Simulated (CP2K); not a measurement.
# A workflow on C2H4Al2 (SMILES C=[C]1[AlH][AlH]1), part 2 of 3

CP2K 2026.2. The steps go on from the part before.

## (6) A structure relaxation at PM6 (held atoms (5, 1), held value 2.1665 angstrom, restraint k 0.5 a.u.) (run 5)

qs.inp reads:

```
&GLOBAL
    PROJECT qs
    RUN_TYPE GEO_OPT
    PRINT_LEVEL LOW
&END GLOBAL

! ionic moves
&MOTION
    &GEO_OPT
        OPTIMIZER LBFGS
        MAX_ITER 100
        MAX_FORCE 0.001
        RMS_FORCE 6.7E-04
    &END GEO_OPT
    &CONSTRAINT
        &COLLECTIVE
            COLVAR 1
            INTERMOLECULAR T
            TARGET [angstrom] 2.1665
            &RESTRAINT
                K 0.5
            &END RESTRAINT
        &END COLLECTIVE
    &END CONSTRAINT
    &PRINT
        &TRAJECTORY
            &EACH
                GEO_OPT 1
            &END EACH
        &END TRAJECTORY
        &FORCES ON
            &EACH
                GEO_OPT 1
            &END EACH
        &END FORCES
        &RESTART OFF
        &END RESTART
        &RESTART_HISTORY OFF
        &END RESTART_HISTORY
    &END PRINT
&END MOTION

&FORCE_EVAL
    METHOD Quickstep
    &DFT
        &QS
            METHOD PM6
            EPS_DEFAULT 1.0E-10
            &SE
                &COULOMB
                    CUTOFF [angstrom] 50
                    RC_RANGE [angstrom] 0
                &END COULOMB
                &EXCHANGE
                    CUTOFF [angstrom] 50
                    RC_RANGE [angstrom] 0
                &END EXCHANGE
            &END SE
        &END QS
        ! cluster boundary conditions
        &POISSON
            PERIODIC NONE
            POISSON_SOLVER ANALYTIC
        &END POISSON
        ! SCF settings
        &SCF
            SCF_GUESS ATOMIC
            EPS_SCF 1.0E-06
            MAX_SCF 100
            ADDED_MOS 2
            &DIAGONALIZATION
                ALGORITHM STANDARD
            &END DIAGONALIZATION
            &MIXING
                METHOD DIRECT_P_MIXING
                ALPHA 0.4
            &END MIXING
        &END SCF
        ! extra output
        &PRINT
            &MOMENTS
                PERIODIC F
                REFERENCE COM
                MAX_MOMENT 1
            &END MOMENTS
            &MULLIKEN OFF
            &END MULLIKEN
            &HIRSHFELD OFF
            &END HIRSHFELD
        &END PRINT
    &END DFT
    &SUBSYS
        ! vacuum box
        &CELL
            ABC 15.2 16 10.9
            PERIODIC NONE
        &END CELL
        &COORD
            C     -1.193958     0.796762    -0.105810
            C     -0.804468    -0.467178     0.089350
            Al     0.880482    -1.706288     0.251180
            Al    -1.506868    -2.423358     0.375500
            H      0.199060     2.435460    -0.366370
            H     -2.234688     1.094762    -0.146030
            H      2.495232    -1.950738     0.271630
            H     -2.710338    -3.514858     0.542500
        &END COORD
        &TOPOLOGY
            &CENTER_COORDINATES
            &END CENTER_COORDINATES
        &END TOPOLOGY
        &COLVAR
            &DISTANCE
                ATOMS 5 1
            &END DISTANCE
        &END COLVAR
    &END SUBSYS
&END FORCE_EVAL
```

Run with:

```sh
$ OMP_NUM_THREADS=1 cp2k.psmp -i qs.inp > qs.out 2>&1
```

What it wrote:

```text
CP2K| version string:                                       CP2K version 2026.2
 CP2K| Input file name                                                    qs.inp

 GLOBAL| Basis set file name                                           BASIS_SET
 GLOBAL| Potential file name                                           POTENTIAL
 GLOBAL| Coordinate file name                                      __STD_INPUT__
 GLOBAL| Method name                                                        CP2K
 GLOBAL| Project name                                                         qs
 GLOBAL| Run type                                                        GEO_OPT
 GLOBAL| FFT library                                                       FFTW3
 GLOBAL| Diagonalization library                                       ScaLAPACK
 GLOBAL| Global print level                                                  LOW
 GLOBAL| Total number of message passing processes                             1
 GLOBAL| Number of threads for this process                                    1
 GLOBAL| CPU model name                                                  UNKNOWN

          ----------------------------------------------------------------------
 COLVARS| COLVAR INPUT INDEX:        1
 COLVARS| BOND          >>> ATOMS:                                     5       1
          ----------------------------------------------------------------------
 RESTRAINT| Active restraint on COLLECTIVE section Nr.     1. K [a.u.]= 0.500000

 GENERATE|  Preliminary Number of Bonds generated:                             0
 GENERATE|  Achieved consistency in connectivity generation.

                                   2008 - 2015

 SEMIEMPIRICAL|                             Coulomb Integral cutoff/taper values
 SEMIEMPIRICAL| Cutoff [a.u.]                                             94.486
 SEMIEMPIRICAL| Taper  [a.u.]                                             94.486
 SEMIEMPIRICAL| Range  [a.u.]                                              0.000

 SEMIEMPIRICAL|                            Exchange Integral cutoff/taper values
 SEMIEMPIRICAL| Cutoff [a.u.]                                             94.486
 SEMIEMPIRICAL| Taper  [a.u.]                                             94.486
 SEMIEMPIRICAL| Range  [a.u.]                                              0.000

 TOTAL NUMBERS AND MAXIMUM NUMBERS

  Total number of            - Atomic kinds:                                   3
                             - Atoms:                                          8
                             - Shell sets:                                    14
                             - Shells:                                        14
                             - Primitive Cartesian functions:                 84
                             - Cartesian basis functions:                     32
                             - Spherical basis functions:                     30

  Maximum angular momentum of the orbital basis functions:                     2

 SCF PARAMETERS         Density guess:                                    ATOMIC
                        --------------------------------------------------------
                        max_scf:                                             100
                        max_scf_history:                                       0
                        max_diis:                                              4
                        --------------------------------------------------------
                        eps_scf:                                        1.00E-06
                        eps_scf_history:                                0.00E+00
                        eps_diis:                                       1.00E-01
                        eps_eigval:                                     1.00E-05
                        --------------------------------------------------------
                        level_shift [a.u.]:                             0.000000
                        added MOs                                         2    0
                        --------------------------------------------------------
                        Mixing method:                           DIRECT_P_MIXING
                        --------------------------------------------------------
                        No outer SCF

 *******************************************************************************
 ***                     STARTING GEOMETRY OPTIMIZATION                      ***
 ***                                 L-BFGS                                  ***
 *******************************************************************************

 L-BFGS| RUNNING THE L-BFGS-B CODE
 L-BFGS| Machine precision = 2.220D-16

 L-BFGS| N =           24    M =            5
 L-BFGS| This problem is unconstrained.

 L-BFGS| At X0         0 variables are exactly at the bounds

 --------------------------
 OPTIMIZATION STEP:      1
 --------------------------

 Extrapolation method: initial_guess

 Number of electrons:                                                         18
 Number of occupied orbitals:                                                  9
 Number of molecular orbitals:                                                11

 Number of orbital functions:                                                 30
 Number of independent orbital functions:                                     30

 SCF WAVEFUNCTION OPTIMIZATION

[... 34 lines left out ...]
 SE_DIPOLE| Moment [a.u.]          -0.14146463       0.42652645      -0.05424052
[... 92 lines left out ...]
  Total energy [eV]:                                         -389.75493302259525
[... 34 lines left out ...]
 OPT| Convergence limit for RMS gradient                            0.0006700000
[... 73 lines left out ...]
 OPT| Convergence limit for RMS step size                           0.0015000000
[... 62 lines left out ...]
 SE_DIPOLE| Derivative [a.u.]       0.00000000       0.00000000       0.00000000
[... 73 lines left out ...]
  Heat of formation [kcal/mol]:                               270.05464358420272
[... 32 lines left out ...]
 OPT| RMS gradient is converged                                               NO
[... 68 lines left out ...]
 OPT| RMS step size is converged                                              NO
[... 66 lines left out ...]
 OPT| Total energy [hartree]                                      -14.3600906550
[... 64 lines left out ...]
 SE_DIPOLE| Dipole type                                             non-periodic
[... 49 lines left out ...]
  Step     Update method      Time    Convergence         Total energy    Change
[... 53 lines left out ...]
 OPT| Convergence limit for maximum gradient                        0.0010000000
[... 67 lines left out ...]
 OPT| Convergence limit for maximum step size                       0.0030000000
[... 59 lines left out ...]
 SE_DIPOLE| Moment [a.u.]           0.06996292       0.69217923      -0.09891766
[... 66 lines left out ...]
  *** SCF run converged in    15 steps ***
[... 38 lines left out ...]
 OPT| Maximum gradient is converged                                           NO
[... 71 lines left out ...]
 OPT| Maximum step size is converged                                          NO
[... 58 lines left out ...]
 SE_DIPOLE| Moment [Debye]          0.15328822       1.76388414      -0.25765251
[... 67 lines left out ...]
  Total energy [eV]:                                         -390.86028955454731
[... 34 lines left out ...]
 OPT| Convergence limit for RMS gradient                            0.0006700000
[... 66 lines left out ...]
 OPT| Convergence limit for RMS step size                           0.0015000000
[... 55 lines left out ...]
 SE_DIPOLE| Derivative [a.u.]       0.00000000       0.00000000       0.00000000
[... 53 lines left out ...]
 OPT| RMS gradient is converged                                               NO
[... 71 lines left out ...]
 OPT| RMS step size is converged                                              NO
[... 65 lines left out ...]
 OPT| Total energy [hartree]                                      -14.3611469905
[... 69 lines left out ...]
 SE_DIPOLE| Dipole type                                             non-periodic
[... 65 lines left out ...]
 OPT| Convergence limit for maximum step size                       0.0030000000
[... 62 lines left out ...]
 SE_DIPOLE| Moment [a.u.]          -0.01070992       0.66824661      -0.10139230
[... 62 lines left out ...]
  *** SCF run converged in    11 steps ***
[... 38 lines left out ...]
 OPT| Maximum gradient is converged                                           NO
[... 71 lines left out ...]
 OPT| Maximum step size is converged                                          NO
[... 64 lines left out ...]
 SE_DIPOLE| Moment [Debye]          0.03804554       1.75046812      -0.26967411
[... 70 lines left out ...]
 OPT| Convergence limit for RMS step size                           0.0015000000
[... 61 lines left out ...]
 SE_DIPOLE| Derivative [a.u.]       0.00000000       0.00000000       0.00000000
[... 72 lines left out ...]
  Heat of formation [kcal/mol]:                               262.66345092941452
[... 32 lines left out ...]
 OPT| RMS gradient is converged                                              YES
[... 66 lines left out ...]
 OPT| RMS step size is converged                                              NO
[... 62 lines left out ...]
 OPT| Total energy [hartree]                                      -14.3614896628
[... 61 lines left out ...]
 SE_DIPOLE| Dipole type                                             non-periodic
[... 49 lines left out ...]
  Step     Update method      Time    Convergence         Total energy    Change
[... 51 lines left out ...]
 OPT| Convergence limit for maximum gradient                        0.0010000000
[... 72 lines left out ...]
 OPT| Convergence limit for maximum step size                       0.0030000000
[... 59 lines left out ...]
 SE_DIPOLE| Moment [a.u.]           0.02917571       0.65949337      -0.09942370
[... 63 lines left out ...]
  *** SCF run converged in    12 steps ***
[... 6 lines left out ...]
  Total energy [eV]:                                         -390.87828494966857

  Atomic reference energy [eV]:                               402.26747463873284
  Heat of formation [kcal/mol]:                               262.64097440023198

 SE_DIPOLE| Dipole type                                             non-periodic
 SE_DIPOLE| Moment [a.u.]           0.02871581       0.66011876      -0.09949317
 SE_DIPOLE| Moment [Debye]          0.07298831       1.67785436      -0.25288639
 SE_DIPOLE| Derivative [a.u.]       0.00000000       0.00000000       0.00000000

 ENERGY| Total FORCE_EVAL ( QS ) energy [hartree]            -14.361540439817947

 L-BFGS| At iterate   35    f= -1.43615D+01    |proj g|=  8.33207D-04

 OPT| **************************************************************************
 OPT| Step number                                                             35
 OPT| Optimization method                                                  LBFGS
 OPT| Total energy [hartree]                                      -14.3615404398
 OPT| Effective energy change [hartree]                            -0.0000026257
 OPT| Decrease in energy                                                     YES
 OPT| Used time [s]                                                        0.036
 OPT|
 OPT| Maximum step size                                             0.0015382047
 OPT| Convergence limit for maximum step size                       0.0030000000
 OPT| Maximum step size is converged                                         YES
 OPT|
 OPT| RMS step size                                                 0.0005972302
 OPT| Convergence limit for RMS step size                           0.0015000000
 OPT| RMS step size is converged                                             YES
 OPT|
 OPT| Maximum gradient                                              0.0008332071
 OPT| Convergence limit for maximum gradient                        0.0010000000
 OPT| Maximum gradient is converged                                          YES
 OPT|
 OPT| RMS gradient                                                  0.0003061210
 OPT| Convergence limit for RMS gradient                            0.0006700000
 OPT| RMS gradient is converged                                              YES
 OPT| **************************************************************************
 OPT| Estimated peak process memory after this step [MiB]                    139

 *******************************************************************************
 ***                    GEOMETRY OPTIMIZATION COMPLETED                      ***
 *******************************************************************************

 write_final_structure: Optimization converged, writing XYZ file gladly:
  qs-FINAL-1_35.xyz

 write_final_structure: Optimization converged, writing CIF file gladly:
  qs-FINAL-1_35.cif

 write_final_structure: Done!

                    Reevaluating energy at the minimum

 Extrapolation method: ASPC

 Number of electrons:                                                         18
 Number of occupied orbitals:                                                  9
 Number of molecular orbitals:                                                11

 Number of orbital functions:                                                 30
 Number of independent orbital functions:                                     30

 SCF WAVEFUNCTION OPTIMIZATION

  Step     Update method      Time    Convergence         Total energy    Change
  ------------------------------------------------------------------------------
     1 P_Mix/Diag. 0.40E+00    0.0     0.00179193       -14.3644980352 -1.44E+01
     2 P_Mix/Diag. 0.40E+00    0.0     0.00138111       -14.3645025256 -4.49E-06
     3 DIIS/Diag.  0.15E-03    0.0     0.00171600       -14.3645058743 -3.35E-06
     4 DIIS/Diag.  0.93E-04    0.0     0.00021625       -14.3645132151 -7.34E-06
     5 DIIS/Diag.  0.17E-03    0.0     0.00016085       -14.3645130528  1.62E-07
     6 DIIS/Diag.  0.11E-03    0.0     0.00030619       -14.3645131840 -1.31E-07
     7 DIIS/Diag.  0.38E-05    0.0     0.00001493       -14.3645132862 -1.02E-07
     8 DIIS/Diag.  0.12E-05    0.0     0.00000505       -14.3645132864 -1.85E-10
     9 DIIS/Diag.  0.46E-06    0.0     0.00000241       -14.3645132864 -1.63E-11
    10 DIIS/Diag.  0.13E-06    0.0     0.00000049       -14.3645132864 -2.60E-12

  *** SCF run converged in    10 steps ***

  Core-core repulsion energy [eV]:                            750.21945361431096
  Core Hamiltonian energy [eV]:                              -629.77293005515367
  Two-electron integral energy [eV]:                        -1022.64961701778475
  Electronic energy [eV]:                                   -1141.09773856404604

  Total energy [eV]:                                         -390.87828494973508

  Atomic reference energy [eV]:                               402.26747463873284
  Heat of formation [kcal/mol]:                               262.64097439869823

 SE_DIPOLE| Dipole type                                             non-periodic
 SE_DIPOLE| Moment [a.u.]           0.02871560       0.66011897      -0.09949455
 SE_DIPOLE| Moment [Debye]          0.07298776       1.67785491      -0.25288990
 SE_DIPOLE| Derivative [a.u.]       0.00000000       0.00000000       0.00000000

 ENERGY| Total FORCE_EVAL ( QS ) energy [hartree]            -14.361540439819965

 MEMORY| Estimated peak process memory [MiB]                                 139

 -------------------------------------------------------------------------------
 -                                                                             -
 -                                T I M I N G                                  -
 -                                                                             -
 -------------------------------------------------------------------------------
 SUBROUTINE                       CALLS  ASD         SELF TIME        TOTAL TIME
                                MAXIMUM       AVERAGE  MAXIMUM  AVERAGE  MAXIMUM
 CP2K                                 1  1.0    0.003    0.003    1.506    1.506
 cp_geo_opt                           1  2.0    0.000    0.000    1.497    1.497
 geoopt_lbfgs                         1  3.0    0.001    0.001    1.497    1.497
 cp_eval_at                          40  5.0    0.007    0.007    1.478    1.478
 cp_opt_gopt_step                    35  4.0    0.007    0.007    1.468    1.468
 qs_forces                           39  6.0    0.003    0.003    1.443    1.443
 qs_energies                         40  7.0    0.002    0.002    1.331    1.331
 scf_env_do_scf                      40  8.0    0.002    0.002    1.200    1.200
 scf_env_do_scf_inner_loop          527  9.0    0.046    0.046    1.198    1.198
 qs_scf_new_mos                     527 10.0    0.007    0.007    0.780    0.780
 calculate_dm_sparse                566 11.0    0.004    0.004    0.500    0.500
 cp_dbcsr_plus_fm_fm_t              566 12.0    0.008    0.008    0.495    0.495
 dbcsr_multiply_generic             566 13.0    0.025    0.025    0.378    0.378
 rebuild_ks_matrix                  566 10.8    0.001    0.001    0.366    0.366
 build_se_fock_matrix               566 11.8    0.009    0.009    0.365    0.365
 -------------------------------------------------------------------------------

 -------------------------------------------------------------------------------
```

Wall time 1.9 s (1 thread of Arm Neoverse N1, shared host); peak memory 0.14 GiB.

Step by step:

```csv
step,energy from the first frame kept (eV)
1,0.0000
3,-0.8555
5,-1.3634
7,-1.3925
9,-1.3993
11,-1.4051
13,-1.4081
15,-1.4097
17,-1.4133
19,-1.4162
21,-1.4178
23,-1.4193
25,-1.4232
27,-1.4263
29,-1.4267
31,-1.4277
33,-1.4280
35,-1.4285
36,-1.4285
```

After the run. Bond lengths: C1–C2 1.269 Å, C2–Al3 1.944 Å, C2–Al4 1.955 Å, Al3–Al4 2.053 Å, C1–H6 1.045 Å, Al3–H7 1.558 Å, Al4–H8 1.559 Å. Angles: C1–C2–Al3 149.8°, C1–C2–Al4 146.6°, Al3–C2–Al4 63.6°, C2–Al3–Al4 58.5°, C2–Al4–Al3 57.9°, C2–C1–H6 147.3°, C2–Al3–H7 141.1°, Al4–Al3–H7 160.4°, C2–Al4–H8 140.3°, Al3–Al4–H8 161.8°.

[end of part 2 of 3]
